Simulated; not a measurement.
# CuSi8Pt8: the cost of one run

All numbers below are computed with an electronic-structure code (DFT PBE+D3(BJ), plane waves, PAW, scalar-relativistic, no spin polarisation).

## 1. The structure to begin with

The cell holds 17 atoms (CuPt8Si8): a = 6.689 Å, b = 6.689 Å, c = 5.942 Å, α = 90.00°, β = 90.00°, γ = 114.73°.

The coordinates stand in the first input below.

## 2. Preparing the start

input.yaml reads:

```yaml
accuracy: low
crystal:
  lattice:
    - [-5.633049, -3.607376, 0.0]
    - [5.633049, -3.607376, 0.0]
    - [0.0, 0.0, 5.941987]
  atoms:
    - { symbol: Si, position: [0.0357843, 0.7142157, 0.0824194] }
    - { symbol: Si, position: [0.9642157, 0.2857843, 0.9175806] }
    - { symbol: Si, position: [0.2857843, 0.4642157, 0.4175806] }
    - { symbol: Si, position: [0.7142157, 0.5357843, 0.5824194] }
    - { symbol: Pt, position: [0.1282576, 0.6217424, 0.6939776] }
    - { symbol: Pt, position: [0.8717424, 0.3782576, 0.3060224] }
    - { symbol: Pt, position: [0.8782576, 0.8717424, 0.8060224] }
    - { symbol: Pt, position: [0.1217424, 0.1282576, 0.1939776] }
    - { symbol: Si, position: [0.5357843, 0.2142157, 0.0824194] }
    - { symbol: Si, position: [0.4642157, 0.7857843, 0.9175806] }
    - { symbol: Si, position: [0.7857843, 0.9642157, 0.4175806] }
    - { symbol: Si, position: [0.2142157, 0.0357843, 0.5824194] }
    - { symbol: Pt, position: [0.6282576, 0.1217424, 0.6939776] }
    - { symbol: Pt, position: [0.3717424, 0.8782576, 0.3060224] }
    - { symbol: Pt, position: [0.3782576, 0.3717424, 0.8060224] }
    - { symbol: Pt, position: [0.6217424, 0.6282576, 0.1939776] }
    - { symbol: Cu, position: [0.2613242, 0.5979448, 0.1397718] }
basis:
  ecutwfc: 420.0
kpoints:
  mp_grid: { grid: [2, 2, 2] }
hamiltonian:
  xc: pbe
  dispersion: d3bj
  pseudopotentials: { kind: paw, paw: { folder: soft_1 } }
scf:
  occupations: { method: fermi_dirac, width: 0.15 }
  lower_state_search: "off"
relax:
  f_tol: 0.08
  max_steps: 25
  adjacent_minimum: "off"
output:
  write_density: true
  write_potential: true
  elf: true
  volumetric_format: npy
```

Run with:

```console
dft run input.yaml --threads 2 --pin off --max-ram 5120MiB --backend cpu --events-out ev --progress --plain --runs-dir out
```

Q: Estimate wall time and peak memory on 2 threads of Arm Neoverse V1, shared host.

About 47 s, with a peak of 0.71 GiB.
